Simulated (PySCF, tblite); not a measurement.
# C₃H₉BO₃: changes of charge

What do calculations give for the changes of charge of C₃H₉BO₃ (`COB(OC)OC`)?

Programs: tblite 0.8.0 and PySCF 2.14.0, with routines of our own; each step states its level. All values are computed. Atoms count from 0.

## Step 1: The system as given

16 atoms, charge 0, multiplicity 1; geometry from: start built from the parent or by distance geometry.

## Step 2: Relaxing the molecule with GFN2-xTB

The job: settings as JSON, then the geometry in Å.

```
{"job": {"kind": "relax", "xc": "GFN2-xTB", "basis": "xTB"}, "charge": 0, "multiplicity": 1}
C     -0.138600     1.992400    -0.559700
O      0.446000     1.099400    -1.462500
B      0.396300    -0.281500    -0.879500
O      1.597800    -0.878900    -0.353600
C      1.668900    -0.654500     1.063000
O     -0.763800    -1.141800    -1.275200
C     -1.649700    -1.246000    -0.198700
H     -1.244700     1.856800    -0.519000
H      0.287000     1.949700     0.469000
H      0.010000     3.023100    -0.929900
H      0.758200    -1.001300     1.588900
H      2.522000    -1.229000     1.460400
H      1.859700     0.425800     1.276600
H     -1.998900    -0.264800     0.169600
H     -2.552600    -1.790000    -0.535800
H     -1.212800    -1.841600     0.663600
```

Started as:

```console
$ OMP_NUM_THREADS=1 python redox_run.py task.json out
```

One launch serves the whole session: the jobs run in the order shown.

Standard output:

```text
step      E/eV     max force
  0    -665.73639    3.100
  1    -666.20430    1.861
  2    -666.43400    0.701
  3    -666.45563    0.397
  4    -666.48052    0.396
  5    -666.50752    0.634
  6    -666.54094    0.584
  7    -666.55947    0.309
  8    -666.57512    0.315
  9    -666.60295    0.674
 10    -666.66816    1.437
 11    -666.74970    2.346
 12    -666.88822    2.300
 13    -667.20150    1.039
 14    -667.20657    1.001
 15    -667.29934    0.789
 16    -667.33604    0.654
 17    -667.40614    0.489
 18    -667.43458    0.433
 19    -667.46948    0.531
 20    -667.50415    0.579
 21    -667.54736    0.646
 22    -667.60886    0.900
 23    -667.67554    0.930
 24    -667.82110    0.941
 25    -667.86150    0.850
 26    -667.94802    0.693
 27    -668.01409    0.668
 28    -668.04788    0.358
 29    -668.06075    0.294
 30    -668.06800    0.157
 31    -668.07203    0.103
 32    -668.07354    0.106
 33    -668.07470    0.077
 34    -668.07517    0.050
 35    -668.07562    0.043
 36    -668.07605    0.052
 37    -668.07646    0.051
 38    -668.07688    0.043
 39    -668.07747    0.065
 40    -668.07831    0.073
 41    -668.07915    0.061
 42    -668.07964    0.047
 43    -668.07983    0.030
 44    -668.07993    0.023
 45    -668.08001    0.021
 46    -668.08005    0.012
 47    -668.08006    0.007
 48    -668.04671    0.819
 49    -668.06940    0.450
 50    -668.07881    0.221
 51    -668.07955    0.122
 52    -668.08020    0.045
 53    -668.08025    0.021
 54    -668.08029    0.015
 55    -668.08030    0.009
```

Relaxation path: (not every step is listed) (the energy doesn't fall at every step)

```tsv
step	energy from step 0 (eV)	largest force (eV/Å)
0	0.0000	3.0996
1	-0.4679	1.8607
2	-0.6976	0.7010
3	-0.7192	0.3965
4	-0.7441	0.3962
5	-0.7711	0.6337
6	-0.8045	0.5843
7	-0.8231	0.3089
8	-0.8387	0.3150
12	-1.1518	2.3004
16	-1.5996	0.6542
20	-1.7678	0.5790
24	-2.0847	0.9408
28	-2.3115	0.3582
32	-2.3371	0.1057
36	-2.3397	0.0523
40	-2.3419	0.0725
44	-2.3435	0.0234
48	-2.3103	0.8187
50	-2.3424	0.2213
51	-2.3432	0.1224
52	-2.3438	0.0449
53	-2.3439	0.0212
54	-2.3439	0.0146
55	-2.3439	0.0094
```

Distances of close pairs at the start and the end, largest changes first:

```tsv
bond	before (Å)	after (Å)	change (Å)
O1–B2	1.500	1.363	-0.136
B2–O5	1.498	1.363	-0.134
B2–O3	1.441	1.363	-0.078
C6–H15	1.135	1.090	-0.046
C4–H12	1.118	1.090	-0.028
C0–H7	1.115	1.090	-0.025
O3–C4	1.436	1.411	-0.025
C0–H8	1.114	1.093	-0.021
```

The final coordinates are the input of the step that follows.

## Step 3: Harmonic vibrations with GFN2-xTB

The job: settings as JSON, then the geometry in Å.

```
{"job": {"kind": "ir", "xc": "GFN2-xTB", "basis": "xTB"}, "charge": 0, "multiplicity": 1}
C     -0.107132     2.305233    -0.778026
O      0.561771     1.232190    -0.151637
B     -0.004410     0.001442     0.001578
O      0.688736    -0.995009     0.622101
C      1.998637    -0.814306     1.115314
O     -1.260130    -0.237393    -0.472525
C     -1.893396    -1.491998    -0.342747
H     -1.020955     1.967986    -1.266673
H     -0.352937     3.057546    -0.024433
H      0.570568     2.740680    -1.515194
H      2.011781    -1.114055     2.165280
H      2.677604    -1.455253     0.547919
H      2.313515     0.224811     1.022598
H     -2.709003    -1.403965     0.379184
H     -2.301997    -1.766641    -1.317363
H     -1.190999    -2.254107    -0.005931
```

Standard output:

```text
mode    cm-1     km/mol
  1     -42.6      0.00
  2     -40.1      0.06
  3     -35.9      0.03
  4     113.9     14.01
  5     168.4      0.33
  6     169.2      0.21
  7     173.1      4.55
  8     174.7      4.70
  9     308.0      0.00
 10     501.0     13.37
 11     501.6     13.36
 12     551.2    107.76
 13     710.0      0.00
 14    1035.9     41.36
 15    1036.0     39.73
 16    1119.8      0.00
 17    1134.5     11.17
 18    1135.9      7.05
 19    1136.4      0.46
 20    1145.7     47.38
 21    1146.4     39.74
 22    1160.9      0.07
 23    1256.2    671.43
 24    1256.6    674.73
 25    1392.0      0.02
 26    1407.1     35.21
 27    1407.2     35.23
 28    1469.1      7.32
 29    1469.3      4.29
 30    1470.8      0.71
 31    1473.1      7.54
 32    1474.6      0.98
 33    1475.1      5.50
 34    2949.8     12.27
 35    2950.8     34.18
 36    2952.9     62.28
 37    2966.0     42.97
 38    2966.9     43.12
 39    2967.5     16.83
 40    2992.3      6.39
 41    2992.9     30.91
 42    2993.8     26.71
ZPE 333.908  H(298)-E 362.614  G(298)-E 242.636 kJ/mol  S 402.41 J/(mol K)
```

Which atoms move in the most intense modes:

```tsv
cm⁻¹	km/mol	atoms
551	107.8	B2 81 %
1036	41.4	C4 22 %, B2 21 %, O3 15 %, C6 15 %
1146	47.4	H12 20 %, H15 13 %, C4 12 %, H10 11 %
1256	671.4	B2 53 %, O3 16 %, O5 15 %
1257	674.7	B2 53 %, O1 20 %
2953	62.3	H11 71 %, H10 14 %
2966	43.0	H10 76 %, H11 16 %
2967	43.1	H9 62 %, H14 22 %
```

## Step 4: Optimising the geometry at PBE0-D3(BJ)/def2-SVP

The job, as its differences from that of step 3:

```diff
@@ -1,2 +1,2 @@
-{"job": {"kind": "ir", "xc": "GFN2-xTB", "basis": "xTB"}, "charge": 0, "multiplicity": 1}
+{"job": {"xc": "PBE0", "basis": "def2-SVP", "d3": "d3bj", "grid": 1, "kind": "geom"}, "charge": 0, "multiplicity": 1}
 C     -0.107132     2.305233    -0.778026
```

Standard output:

```text
step   0  E = -369.69547525  max force = 0.013934
step   1  E = -369.69645846  max force = 0.002531
step   2  E = -369.69648827  max force = 0.000221
step   3  E = -369.69649246  max force = 0.000172
optimisation converged
```

Wall time 31 s (1 thread of Arm Neoverse V1, shared host); peak memory 0.62 GiB.

The steps of the relaxation:

```tsv
step	energy from step 0 (eV)	largest force component (eV/Å)
0	0.0000	0.7165
1	-0.0268	0.1301
2	-0.0276	0.0114
3	-0.0277	0.0088
```

Distances of close pairs at the start and the end, largest changes first:

```tsv
bond	before (Å)	after (Å)	change (Å)
C6–H15	1.090	1.100	+0.011
C4–H12	1.090	1.100	+0.011
C0–H7	1.090	1.100	+0.011
C6–H13	1.093	1.103	+0.010
C4–H11	1.093	1.102	+0.010
C0–H8	1.093	1.103	+0.010
C4–H10	1.092	1.102	+0.010
C0–H9	1.092	1.101	+0.009
```

The end geometry stands in the next job.

```tsv
at the end point	value
point group (found at 0.08 Å tolerance)	C1
rotational constants (GHz, main isotopes)	2.637, 2.625, 1.349
dipole moment (D)	0.01
```

## Step 5: Harmonic vibrations (C3H9BO3): PBE0-D3(BJ)/def2-SVP

The job: settings as JSON, then the geometry in Å.

```
{"job": {"xc": "PBE0", "basis": "def2-SVP", "d3": "d3bj", "grid": 2, "kind": "hessian"}, "charge": 0, "multiplicity": 1}
C     -0.060328     2.299014    -0.769813
O      0.583953     1.220882    -0.146884
B     -0.004624     0.002096    -0.001320
O      0.660958    -1.003662     0.629691
C      1.960802    -0.846351     1.132435
O     -1.256648    -0.214537    -0.490263
C     -1.903528    -1.452801    -0.367251
H     -0.984232     1.985225    -1.278443
H     -0.313952     3.070202    -0.023707
H      0.620429     2.750946    -1.508210
H      1.985240    -1.160171     2.188078
H      2.660630    -1.486621     0.570732
H      2.303406     0.196884     1.061747
H     -2.728586    -1.378872     0.360397
H     -2.332283    -1.735498    -1.341326
H     -1.213820    -2.243385    -0.035381
```

Standard output:

```text
coarse grid: 13184 points
cycle   1  E = -369.4983026242  dE =  8.321e-01  |g| = 8.328e-01  |ddm| = 3.940e+00
cycle   2  E = -369.3990319255  dE =  9.927e-02  |g| = 1.117e+00  |ddm| = 1.494e+00
cycle   3  E = -369.6274623650  dE = -2.284e-01  |g| = 4.877e-02  |ddm| = 8.785e-01
cycle   4  E = -369.6278787334  dE = -4.164e-04  |g| = 1.722e-02  |ddm| = 4.372e-02
cycle   5  E = -369.6279487292  dE = -7.000e-05  |g| = 5.300e-03  |ddm| = 1.848e-02
cycle   6  E = -369.6279549984  dE = -6.269e-06  |g| = 6.194e-04  |ddm| = 4.455e-03
final grid: 126808 points
cycle   7  E = -369.6964669065  dE = -2.667e-05  |g| = 1.153e-02  |ddm| = 2.252e-02
cycle   8  E = -369.6964499956  dE =  1.691e-05  |g| = 1.507e-02  |ddm| = 1.710e-02
cycle   9  E = -369.6964933709  dE = -4.338e-05  |g| = 8.419e-04  |ddm| = 9.825e-03
cycle  10  E = -369.6964935363  dE = -1.654e-07  |g| = 8.941e-05  |ddm| = 8.293e-04
cycle  11  E = -369.6964935377  dE = -1.418e-09  |g| = 4.039e-05  |ddm| = 1.197e-04
cycle  12  E = -369.6964935381  dE = -3.852e-10  |g| = 5.973e-06  |ddm| = 4.924e-05
cycle  13  E = -369.6964935381  dE = -5.457e-12  |g| = 3.635e-06  |ddm| = 6.468e-06
converged SCF energy = -369.6964935381

mode    cm-1
  1     -44.4
  2     -41.8
  3     -33.6
  4      94.7
  5     162.2
  6     163.6
  7     198.0
  8     200.2
  9     325.5
 10     527.1
 11     527.5
 12     659.5
 13     751.0
 14    1114.5
 15    1115.1
 16    1175.6
 17    1189.3
 18    1189.9
 19    1190.8
 20    1199.0
 21    1199.3
 22    1278.6
 23    1406.5
 24    1407.1
 25    1458.8
 26    1474.1
 27    1475.0
 28    1479.9
 29    1480.5
 30    1481.5
 31    1484.2
 32    1534.1
 33    1534.8
 34    3042.9
 35    3043.3
 36    3045.9
 37    3130.8
 38    3131.1
 39    3132.0
 40    3155.4
 41    3155.8
 42    3155.9
ZPE 350.450  H(298)-E 378.552  G(298)-E 259.609 kJ/mol  S 398.94 J/(mol K)
```

Run time: 9.5 min. Hardware: 1 thread of Arm Neoverse V1, shared host; peak memory 2 GiB.

Zero-point energy 350.45 kJ/mol (xTB gave 333.91). The log holds an imaginary mode, so this geometry is no minimum and the value is not that of one.

## Step 6: Optimising the geometry at PBE0-D3(BJ)/def2-SVP

The job: settings as JSON, then the geometry in Å.

```
{"job": {"xc": "PBE0", "basis": "def2-SVP", "d3": "d3bj", "grid": 1, "kind": "geom"}, "charge": 0, "multiplicity": 1}
C     -0.063676     2.301635    -0.763728
O      0.580803     1.222889    -0.142220
B     -0.004184     0.001784    -0.001107
O      0.667471    -1.006471     0.619517
C      1.964157    -0.848286     1.129930
O     -1.258679    -0.213758    -0.484063
C     -1.905083    -1.453291    -0.371586
H     -1.014495     1.997223    -1.229160
H     -0.269807     3.093521    -0.023082
H      0.597028     2.723783    -1.539121
H      1.955811    -1.022248     2.228496
H      2.638252    -1.600945     0.665226
H      2.361077     0.168128     0.927972
H     -2.817645    -1.343602     0.252606
H     -2.215403    -1.798861    -1.380130
H     -1.245494    -2.216856     0.086778
```

Standard output:

```text
step   0  E = -369.69618125  max force = 0.006304
step   1  E = -369.69517221  max force = 0.014197
step   2  E = -369.69643348  max force = 0.001886
step   3  E = -369.69648013  max force = 0.000431
step   4  E = -369.69648791  max force = 0.000292
optimisation converged
```

It took 46 s on 1 thread of Arm Neoverse V1, shared host; peak memory 0.61 GiB.

Along the way: (the energy doesn't fall at every step)

```tsv
step	energy from step 0 (eV)	largest force component (eV/Å)
0	0.0000	0.3242
1	0.0275	0.7300
2	-0.0069	0.0970
3	-0.0081	0.0222
4	-0.0083	0.0150
```

Distances of close pairs at the start and the end, largest changes first:

```tsv
bond	before (Å)	after (Å)	change (Å)
C4–H10	1.112	1.102	-0.011
C4–H11	1.112	1.102	-0.010
C4–H12	1.110	1.100	-0.010
C6–H14	1.110	1.101	-0.009
C6–H13	1.111	1.102	-0.009
C6–H15	1.108	1.100	-0.008
C0–H8	1.104	1.103	-0.001
C0–H7	1.102	1.100	-0.001
```

The end geometry stands in the next job.

```tsv
at the end point	value
point group (found at 0.08 Å tolerance)	C1
rotational constants (GHz, main isotopes)	2.636, 2.624, 1.349
dipole moment (D)	0.03
```

## Step 7: Harmonic vibrations (C₃H₉BO₃): PBE0-D3(BJ)/def2-SVP

The job: settings as JSON, then the geometry in Å.

```
{"job": {"xc": "PBE0", "basis": "def2-SVP", "d3": "d3bj", "grid": 2, "kind": "hessian"}, "charge": 0, "multiplicity": 1}
C     -0.065456     2.308444    -0.739387
O      0.577329     1.224428    -0.125674
B     -0.008616     0.002621     0.003308
O      0.665450    -1.009895     0.613928
C      1.967048    -0.856056     1.112549
O     -1.264427    -0.208849    -0.478357
C     -1.905150    -1.452399    -0.380109
H     -1.013118     2.008777    -1.211654
H     -0.275475     3.092736     0.006533
H      0.597529     2.738243    -1.507023
H      1.986435    -1.123763     2.180945
H      2.652893    -1.534607     0.580027
H      2.330724     0.175759     0.997240
H     -2.772412    -1.376150     0.295968
H     -2.273473    -1.752723    -1.373732
H     -1.229169    -2.232160     0.001524
```

Standard output:

```text
coarse grid: 13184 points
cycle   1  E = -369.4984180249  dE =  8.334e-01  |g| = 8.325e-01  |ddm| = 3.940e+00
cycle   2  E = -369.3992122201  dE =  9.921e-02  |g| = 1.116e+00  |ddm| = 1.495e+00
cycle   3  E = -369.6274961132  dE = -2.283e-01  |g| = 4.875e-02  |ddm| = 8.796e-01
cycle   4  E = -369.6279122247  dE = -4.161e-04  |g| = 1.723e-02  |ddm| = 4.369e-02
cycle   5  E = -369.6279822992  dE = -7.007e-05  |g| = 5.292e-03  |ddm| = 1.848e-02
cycle   6  E = -369.6279885514  dE = -6.252e-06  |g| = 6.081e-04  |ddm| = 4.450e-03
final grid: 126808 points
cycle   7  E = -369.6964518147  dE = -2.729e-05  |g| = 1.151e-02  |ddm| = 2.295e-02
cycle   8  E = -369.6964350284  dE =  1.679e-05  |g| = 1.503e-02  |ddm| = 1.705e-02
cycle   9  E = -369.6964781480  dE = -4.312e-05  |g| = 8.425e-04  |ddm| = 9.803e-03
cycle  10  E = -369.6964783136  dE = -1.656e-07  |g| = 9.086e-05  |ddm| = 8.362e-04
cycle  11  E = -369.6964783151  dE = -1.494e-09  |g| = 4.021e-05  |ddm| = 1.208e-04
cycle  12  E = -369.6964783155  dE = -3.844e-10  |g| = 5.574e-06  |ddm| = 4.925e-05
cycle  13  E = -369.6964783155  dE = -3.752e-12  |g| = 3.234e-06  |ddm| = 6.056e-06
converged SCF energy = -369.6964783155

mode    cm-1
  1     -61.9
  2     -49.1
  3     -26.0
  4      93.7
  5     161.0
  6     162.7
  7     198.1
  8     200.6
  9     326.1
 10     526.9
 11     527.4
 12     658.7
 13     750.6
 14    1114.7
 15    1115.4
 16    1175.5
 17    1189.5
 18    1190.4
 19    1190.9
 20    1198.5
 21    1199.1
 22    1279.3
 23    1406.5
 24    1407.3
 25    1458.8
 26    1475.1
 27    1475.5
 28    1479.5
 29    1480.4
 30    1481.1
 31    1484.3
 32    1534.5
 33    1535.0
 34    3042.5
 35    3044.4
 36    3046.9
 37    3129.8
 38    3132.0
 39    3132.7
 40    3154.7
 41    3156.2
 42    3157.6
ZPE 350.573  H(298)-E 378.594  G(298)-E 259.788 kJ/mol  S 398.48 J/(mol K)
```

It took 9.7 min on 1 thread of Arm Neoverse V1, shared host; peak memory 2.1 GiB.

Zero-point energy 350.57 kJ/mol (xTB gave 333.91). The log holds an imaginary mode, so this geometry is no minimum and the value is not that of one.

## Step 8: Single point (C₃H₉BO₃): wB97X-D3(BJ)/ma-def2-TZVP

Geometry: PBE0-D3(BJ)/def2-SVP.

The job, as its differences from that of step 7:

```diff
@@ -1,2 +1,2 @@
-{"job": {"xc": "PBE0", "basis": "def2-SVP", "d3": "d3bj", "grid": 2, "kind": "hessian"}, "charge": 0, "multiplicity": 1}
+{"job": {"kind": "sp", "xc": "wB97X", "basis": "ma-def2-TZVP", "d3": "d3bj", "grid": 2}, "charge": 0, "multiplicity": 1}
 C     -0.065456     2.308444    -0.739387
```

Standard output:

```text
coarse grid: 13184 points
cycle   1  E = -370.5081409987  dE =  1.113e+00  |g| = 9.090e-01  |ddm| = 2.829e+00
cycle   2  E = -370.5263075995  dE = -1.817e-02  |g| = 9.212e-01  |ddm| = 1.057e+00
cycle   3  E = -370.6591445106  dE = -1.328e-01  |g| = 4.317e-02  |ddm| = 5.205e-01
cycle   4  E = -370.6596753944  dE = -5.309e-04  |g| = 1.141e-02  |ddm| = 7.636e-02
cycle   5  E = -370.6597161720  dE = -4.078e-05  |g| = 3.043e-03  |ddm| = 2.063e-02
cycle   6  E = -370.6597189016  dE = -2.730e-06  |g| = 6.942e-04  |ddm| = 4.345e-03
final grid: 126808 points
cycle   7  E = -370.6548322234  dE = -8.230e-05  |g| = 6.885e-03  |ddm| = 7.655e-02
cycle   8  E = -370.6548328100  dE = -5.866e-07  |g| = 6.599e-03  |ddm| = 8.587e-03
cycle   9  E = -370.6548393940  dE = -6.584e-06  |g| = 3.677e-04  |ddm| = 3.231e-03
cycle  10  E = -370.6548394190  dE = -2.504e-08  |g| = 1.456e-04  |ddm| = 6.419e-04
cycle  11  E = -370.6548394239  dE = -4.911e-09  |g| = 2.410e-05  |ddm| = 1.669e-04
converged SCF energy = -370.6548394239
```

Run time: 28 s. Hardware: 1 thread of Arm Neoverse V1, shared host; peak memory 1.4 GiB.

## Step 9: Single point (C3H9BO3+ (doublet)): wB97X-D3(BJ)/ma-def2-TZVP

Geometry: PBE0-D3(BJ)/def2-SVP, that of another charge or spin state.

The job, as its differences from that of step 8:

```diff
@@ -1,2 +1,2 @@
-{"job": {"kind": "sp", "xc": "wB97X", "basis": "ma-def2-TZVP", "d3": "d3bj", "grid": 2}, "charge": 0, "multiplicity": 1}
+{"job": {"kind": "sp", "xc": "wB97X", "basis": "ma-def2-TZVP", "d3": "d3bj", "grid": 2}, "charge": 1, "multiplicity": 2}
 C     -0.065456     2.308444    -0.739387
```

Standard output:

```text
final grid: 126808 points
cycle   1  E = -370.2250962976  dE = -9.647e-03  |g| = 3.479e-01  |ddm| = 5.737e-01
cycle   2  E = -370.2146643416  dE =  1.043e-02  |g| = 3.982e-01  |ddm| = 3.602e-01
cycle   3  E = -370.2670699591  dE = -5.241e-02  |g| = 2.827e-02  |ddm| = 2.075e-01
cycle   4  E = -370.2674908080  dE = -4.208e-04  |g| = 1.636e-02  |ddm| = 2.792e-02
cycle   5  E = -370.2677017557  dE = -2.109e-04  |g| = 8.959e-03  |ddm| = 1.742e-02
cycle   6  E = -370.2678044588  dE = -1.027e-04  |g| = 4.071e-03  |ddm| = 1.296e-02
cycle   7  E = -370.2678306954  dE = -2.624e-05  |g| = 1.950e-03  |ddm| = 6.723e-03
cycle   8  E = -370.2678379650  dE = -7.270e-06  |g| = 6.064e-04  |ddm| = 3.866e-03
cycle   9  E = -370.2678401857  dE = -2.221e-06  |g| = 4.322e-04  |ddm| = 2.025e-03
cycle  10  E = -370.2678414653  dE = -1.280e-06  |g| = 3.550e-04  |ddm| = 1.448e-03
cycle  11  E = -370.2678430551  dE = -1.590e-06  |g| = 3.976e-04  |ddm| = 2.245e-03
cycle  12  E = -370.2678436552  dE = -6.001e-07  |g| = 3.874e-04  |ddm| = 9.649e-04
cycle  13  E = -370.2678439441  dE = -2.889e-07  |g| = 3.544e-04  |ddm| = 4.834e-04
cycle  14  E = -370.2678448772  dE = -9.331e-07  |g| = 3.573e-04  |ddm| = 1.584e-03
cycle  15  E = -370.2678480584  dE = -3.181e-06  |g| = 3.543e-04  |ddm| = 5.712e-03
cycle  16  E = -370.2678517991  dE = -3.741e-06  |g| = 2.643e-04  |ddm| = 7.622e-03
cycle  17  E = -370.2678515624  dE =  2.367e-07  |g| = 3.330e-04  |ddm| = 6.006e-04
cycle  18  E = -370.2678591943  dE = -7.632e-06  |g| = 3.565e-04  |ddm| = 2.060e-02
cycle  19  E = -370.2678605040  dE = -1.310e-06  |g| = 3.216e-04  |ddm| = 5.072e-03
cycle  20  E = -370.2678612054  dE = -7.014e-07  |g| = 2.022e-04  |ddm| = 2.856e-03
cycle  21  E = -370.2678632674  dE = -2.062e-06  |g| = 8.732e-05  |ddm| = 1.253e-02
cycle  22  E = -370.2678633874  dE = -1.200e-07  |g| = 7.737e-05  |ddm| = 1.037e-03
cycle  23  E = -370.2678637673  dE = -3.799e-07  |g| = 3.397e-04  |ddm| = 9.646e-03
cycle  24  E = -370.2678638004  dE = -3.312e-08  |g| = 1.306e-04  |ddm| = 2.777e-03
cycle  25  E = -370.2678638421  dE = -4.173e-08  |g| = 1.813e-05  |ddm| = 2.894e-03
cycle  26  E = -370.2678638428  dE = -6.698e-10  |g| = 1.269e-05  |ddm| = 1.319e-04
converged SCF energy = -370.2678638428
```

Run time: 2 min. Hardware: 1 thread of Arm Neoverse V1, shared host; peak memory 1.6 GiB.

## Step 10: Geometry optimisation with GFN2-xTB

This step treats C3H9BO3+ (doublet), labelled `COB(OC)[O+]C` (the label fixes atoms and charge, not where charge and spin sit).

The job: settings as JSON, then the geometry in Å.

```
{"job": {"kind": "relax", "xc": "GFN2-xTB", "basis": "xTB"}, "charge": 1, "multiplicity": 2}
C     -0.049200     2.302300    -0.744700
O      0.566600     1.233100    -0.148700
B      0.008800    -0.005000     0.006500
O      0.663000    -0.995300     0.593300
C      1.963800    -0.859900     1.123900
O     -1.275400    -0.210600    -0.487100
C     -1.904700    -1.446600    -0.391100
H     -1.001700     2.017800    -1.206600
H     -0.266500     3.085900     0.005300
H      0.588200     2.735600    -1.501700
H      1.979500    -1.127700     2.174100
H      2.644400    -1.541300     0.579900
H      2.319600     0.178100     1.013800
H     -2.765000    -1.378100     0.287100
H     -2.280900    -1.735800    -1.373200
H     -1.235500    -2.230300     0.022500
```

Standard output:

```text
step      E/eV     max force
  0    -654.15307    1.345
  1    -654.21853    0.356
  2    -654.22872    0.231
  3    -654.24029    0.287
  4    -654.24685    0.217
  5    -654.25095    0.172
  6    -654.25311    0.147
  7    -654.25566    0.150
  8    -654.25877    0.153
  9    -654.26225    0.152
 10    -654.26515    0.130
 11    -654.26708    0.098
 12    -654.26833    0.088
 13    -654.26910    0.060
 14    -654.26946    0.031
 15    -654.26961    0.023
 16    -654.26971    0.024
 17    -654.26979    0.022
 18    -654.26983    0.013
 19    -654.26985    0.009
```

Step by step:

```tsv
step	energy from step 0 (eV)	largest force (eV/Å)
0	0.0000	1.3451
1	-0.0655	0.3563
2	-0.0756	0.2311
3	-0.0872	0.2873
4	-0.0938	0.2173
5	-0.0979	0.1723
6	-0.1000	0.1474
7	-0.1026	0.1495
8	-0.1057	0.1528
9	-0.1092	0.1521
10	-0.1121	0.1304
11	-0.1140	0.0976
12	-0.1153	0.0880
13	-0.1160	0.0603
14	-0.1164	0.0315
15	-0.1165	0.0234
16	-0.1166	0.0239
17	-0.1167	0.0217
18	-0.1168	0.0135
19	-0.1168	0.0093
```

Distances of close pairs at the start and the end, largest changes first:

```tsv
bond	before (Å)	after (Å)	change (Å)
B2–O3	1.324	1.362	+0.038
B2–O5	1.391	1.362	-0.029
C0–O1	1.370	1.391	+0.021
O3–C4	1.411	1.391	-0.020
C6–H15	1.110	1.090	-0.020
C0–H9	1.080	1.099	+0.019
C4–H10	1.084	1.100	+0.016
C4–H12	1.103	1.090	-0.012
```

The final coordinates are the input of the step that follows.

(Part 1 of 4 ends here.)
